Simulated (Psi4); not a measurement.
# C5H10O2 (SMILES CC1OCCCO1) at TPSS/6-31G(d) (spherical functions)

What is the energy change on altering one bond length of C5H10O2 at TPSS/6-31G* (spherical functions)? 

The calculation is run with Psi4 1.11.

3 further runs of the same task are left out: 3 that didn't finish. Runs told in other sessions of the task aren't counted.

**1. The structure to begin with**

The species is C5H10O2 (17 atoms), meant as a singlet with charge 0. As SMILES, `CC1OCCCO1`. The coordinates come from a PBE0-D4/def2-TZVP relaxation. This is one conformer, not always the lowest.

Some bond lengths: C1–C2 1.501 Å, C2–O3 1.401 Å, O3–C4 1.412 Å, C4–C5 1.517 Å, C5–C6 1.517 Å, C2–O7 1.401 Å, C6–O7 1.412 Å, C1–H8 1.090 Å, C1–H9 1.091 Å, C1–H10 1.090 Å, C2–H11 1.108 Å, C4–H12 1.091 Å, C4–H13 1.102 Å, C5–H14 1.093 Å, C5–H15 1.094 Å, C6–H16 1.102 Å. Some angles: C1–C2–O3 108.5°, C1–C2–O7 108.5°, O3–C2–O7 111.9°, C2–O3–C4 111.5°, O3–C4–C5 110.5°, C4–C5–C6 108.4°, C5–C6–O7 110.5°, C2–O7–C6 111.5°, C1–C2–H11 111.5°, O3–C2–H11 108.2°.

**2. A single-point energy at TPSS/6-31G(d) (spherical functions)**

File c5h10o2.xyz:

```xyz
17
C5H10O2
C      2.393160     0.285520    -0.189430
C      0.965190    -0.175370    -0.171370
O      0.226550     0.627920    -1.050360
C     -1.131110     0.240520    -1.090330
C     -1.736880     0.287950     0.299350
C     -0.856460    -0.519300     1.234040
O      0.485650    -0.088880     1.142420
H      2.992480    -0.332530     0.479290
H      2.442140     1.323010     0.143930
H      2.793960     0.216700    -1.200870
H      0.873680    -1.228060    -0.504680
H     -1.631230     0.922860    -1.779220
H     -1.211510    -0.778950    -1.501460
H     -1.780660     1.324810     0.643470
H     -2.754650    -0.113110     0.288510
H     -0.918450    -1.589730     0.978820
H     -1.151860    -0.403380     2.277870
```

File run.py:

```python
import psi4

psi4.set_memory(2200000000)
psi4.set_num_threads(1)
psi4.core.set_output_file('c5h10o2.out', False)

with open('c5h10o2.xyz') as f:
    atoms = ''.join(f.readlines()[2:])
geom = psi4.geometry('0 1\n' + atoms + 'symmetry c1')

psi4.set_options({
    'basis': '6-31G*',
    'puream': True,
    'e_convergence': 1e-09,
    'd_convergence': 1e-08,
    'scf_type': 'pk',
    'dft_radial_points': 99,
    'dft_spherical_points': 590,
})

energy_value, wavefunction = psi4.energy('tpss', molecule=geom, return_wfn=True)
psi4.oeprop(wavefunction, 'QUADRUPOLE', 'MAYER_INDICES', 'WIBERG_LOWDIN_INDICES')
print('E =', round(energy_value, 9))
```

Launch:

```bash
$ python run.py
```

c5h10o2.out:

```text
[...]
  Running in c1 symmetry.
[...]
  Nuclear repulsion =  342.935348020058882
[...]
  Multiplicity = 1
[...]
  Nalpha       = 28
  Nbeta        = 28
[...]
    Number of basis functions: 118
[...]
   @RKS iter   1:  -346.56984267668571   -2.88055e-02   8.05766e-03 DIIS/ADIIS
[...]
   @RKS iter  12:  -347.03426875682942   -1.93268e-12   6.96359e-09 DIIS
[...]
    Orbital Energies [Eh]
    ---------------------
    Doubly Occupied:
       1A    -18.896374     2A    -18.896361     3A    -10.080616
       4A    -10.038015     5A    -10.038014     6A     -9.991184
       7A     -9.978105     8A     -1.002480     9A     -0.933975
      10A     -0.742308    11A     -0.672985    12A     -0.622194
      13A     -0.575264    14A     -0.527015    15A     -0.452980
      16A     -0.448734    17A     -0.440790    18A     -0.403036
      19A     -0.396164    20A     -0.355156    21A     -0.351075
      22A     -0.339002    23A     -0.336517    24A     -0.314036
      25A     -0.277336    26A     -0.268975    27A     -0.219334
      28A     -0.208819
[...]
  @RKS Final Energy:  -347.03426875682942
   => Energetics <=
    Nuclear Repulsion Energy =            342.9353480200588820
    One-Electron Energy =               -1151.2427032164177945
    Two-Electron Energy =                 509.5324336327737456
    DFT Exchange-Correlation Energy =     -48.2593471932442597
    Empirical Dispersion Energy =           0.0000000000000000
    VV10 Nonlocal Energy =                  0.0000000000000000
    Total Energy =                       -347.0342687568294195
[...]
 Multipole Moments:
 ------------------------------------------------------------------------------------
     Multipole            Electronic (a.u.)      Nuclear  (a.u.)        Total (a.u.)
 ------------------------------------------------------------------------------------
 L = 1.  Multiply by 2.5417464519 to convert [e a0] to [Debye]
 Dipole X            :          0.4253082           -0.9324083           -0.5071001
 Dipole Y            :          1.1077420           -1.4779719           -0.3702299
 Dipole Z            :          0.3118777           -0.3729823           -0.0611046
 Magnitude           :                                                    0.6308363
 L = 2.  Multiply by 1.3450342976 to convert [e a0^2] to [Debye ang]
 Quadrupole XX       :       -431.7458940          402.8209979          -28.9248962
 Quadrupole XY       :        -10.0692849            9.8454708           -0.2238142
[...]
```

Standard output:

```text
E = -347.034268757
```

It took 3.6 min on 1 thread of Intel Xeon Platinum 8259CL at 2.50GHz (Skylake/Cascade Lake), shared host; peak memory 0.76 GiB.

**3. The distorted shape: energy and forces at TPSS/6-31G(d) (spherical functions)**

File job.dat:

```
memory 2200 mb

molecule molecule1 {
  C      2.540860     0.227560    -0.711346
  C      1.112890    -0.233330    -0.693286
  O      0.374250     0.569960    -1.572276
  C     -0.983410     0.182560    -1.612246
  C     -1.589180     0.229990    -0.222566
  C     -0.708760    -0.577260     0.712124
  O      0.633350    -0.146840     0.620504
  H      3.140180    -0.390490    -0.042626
  H      2.589840     1.265050    -0.377986
  H      2.941660     0.158740    -1.722786
  H      1.021380    -1.286020    -1.026596
  H     -1.483530     0.864900    -2.301136
  H     -1.063810    -0.836910    -2.023376
  H     -1.632960     1.266850     0.121554
  H     -2.606950    -0.171070    -0.233406
  H     -0.770750    -1.647690     0.456904
  H     -1.151860    -0.403380     2.277870
  symmetry c1
  no_reorient
  no_com
}

set globals {
  basis                6-31G*
  puream               true
  e_convergence        1e-09
  d_convergence        1e-08
  scf_type             pk
  dft_radial_points    99
  dft_spherical_points 590
}

E, wfn = gradient('tpss', return_wfn=True)
oeprop(wfn, 'MULLIKEN_CHARGES', 'LOWDIN_CHARGES', 'MAYER_INDICES', title='TPSS')
```

Launch:

```bash
$ psi4 -i job.dat -o job.out -n 1
```

job.out:

```text
[...]
  Running in c1 symmetry.
[...]
  Nuclear repulsion =  340.719483532466995
[...]
  Multiplicity = 1
[...]
  Nalpha       = 28
  Nbeta        = 28
[...]
    Number of basis functions: 118
[...]
   @RKS iter   1:  -346.46338165139662   -7.12921e-02   8.24029e-03 ADIIS/DIIS
[...]
   @RKS iter  13:  -346.96478585203857   -1.19940e-11   5.48311e-09 DIIS
[...]
    Orbital Energies [Eh]
    ---------------------
    Doubly Occupied:
       1A    -18.906891     2A    -18.903571     3A    -10.089186
       4A    -10.079909     5A    -10.046257     6A     -9.999052
       7A     -9.983174     8A     -1.010788     9A     -0.941797
      10A     -0.746562    11A     -0.678869    12A     -0.617140
      13A     -0.576421    14A     -0.532828    15A     -0.460217
      16A     -0.447568    17A     -0.443268    18A     -0.406900
      19A     -0.389150    20A     -0.359341    21A     -0.353707
      22A     -0.343376    23A     -0.327758    24A     -0.309466
      25A     -0.284585    26A     -0.260356    27A     -0.225471
      28A     -0.214603
[...]
  @RKS Final Energy:  -346.96478585203857
   => Energetics <=
    Nuclear Repulsion Energy =            340.7194835324669953
    One-Electron Energy =               -1146.5056354638022640
    Two-Electron Energy =                 506.9383487724051065
    DFT Exchange-Correlation Energy =     -48.1169826931083406
    Empirical Dispersion Energy =           0.0000000000000000
    VV10 Nonlocal Energy =                  0.0000000000000000
    Total Energy =                       -346.9647858520385739
[...]
 Multipole Moments:
 ------------------------------------------------------------------------------------
     Multipole            Electronic (a.u.)      Nuclear  (a.u.)        Total (a.u.)
 ------------------------------------------------------------------------------------
 L = 1.  Multiply by 2.5417464519 to convert [e a0] to [Debye]
 Dipole X            :        -21.6983892           21.3130871           -0.3853020
 Dipole Y            :         -2.5739377            2.2337697           -0.3401681
 Dipole Z            :         51.8254020          -52.2503227           -0.4249207
 Magnitude           :                                                    0.6668805
[...]
  -Total Gradient:
     Atom            X                  Y                   Z
    ------   -----------------  -----------------  -----------------
       1       -0.006054676278    -0.002684997625    -0.000964363626
       2       -0.002975916508     0.012254544702     0.009545243393
       3       -0.005822038739    -0.014351026398     0.010124717986
       4        0.003348990995     0.005857200798     0.007383662021
       5        0.009764874884    -0.005989949403    -0.015537478002
       6        0.014669202083    -0.006261531974    -0.058961501155
       7        0.005267947561    -0.004109108739    -0.025776877861
       8       -0.002295606300     0.002059301057    -0.002406765555
       9       -0.000493656446    -0.003580113977    -0.001130980070
      10       -0.001329724906     0.000255947321     0.003623973757
      11        0.000053766807     0.003629730605     0.001245074459
      12        0.001868710041    -0.002471970199     0.001651907268
[...]
  Mulliken Charges: (a.u.)
   Center  Symbol    Alpha    Beta     Spin     Total
       1     C     3.24757  3.24757  0.00000 -0.49514
       2     C     2.83617  2.83617  0.00000  0.32765
       3     O     4.22362  4.22362  0.00000 -0.44725
       4     C     3.03570  3.03570  0.00000 -0.07141
       5     C     3.15206  3.15206  0.00000 -0.30411
       6     C     2.99084  2.99084  0.00000  0.01831
       7     O     4.21522  4.21522  0.00000 -0.43044
       8     H     0.41573  0.41573  0.00000  0.16854
       9     H     0.41075  0.41075  0.00000  0.17850
      10     H     0.41620  0.41620  0.00000  0.16759
      11     H     0.44618  0.44618  0.00000  0.10764
[...]
```

Wall time 4.5 min (1 thread of Intel Xeon Platinum 8259CL at 2.50GHz (Skylake/Cascade Lake), shared host); peak memory 0.76 GiB.

**4. Summary of results**

At TPSS/6-31G* (spherical functions):

```
                                                          quantity          value
                                         first shape: total energy  -347.03427 Eh
                                        first shape: dipole moment         1.60 D
                                          first shape: HOMO energy       -5.68 eV
                                          first shape: LUMO energy        2.20 eV
                                        first shape: HOMO–LUMO gap        7.88 eV
                                     distorted shape: total energy  -346.96479 Eh
                                    distorted shape: dipole moment         1.70 D
                                      distorted shape: HOMO energy       -5.84 eV
                                      distorted shape: LUMO energy       -0.60 eV
                                    distorted shape: HOMO–LUMO gap        5.24 eV
                         distorted shape: largest force on an atom     4.266 eV/Å
energy change with the C6–H17 bond stretched from 1.091 to 1.637 Å       1.891 eV
```

In words: With the C6–H17 bond stretched from 1.091 to 1.637 Å the energy rises by 1.89 eV (44 kcal/mol). The first shape isn't relaxed at this level, so the change isn't measured from a minimum. Mulliken charges (distorted shape) run from -0.50 on C1 to +0.33 on C2; they depend strongly on the basis.
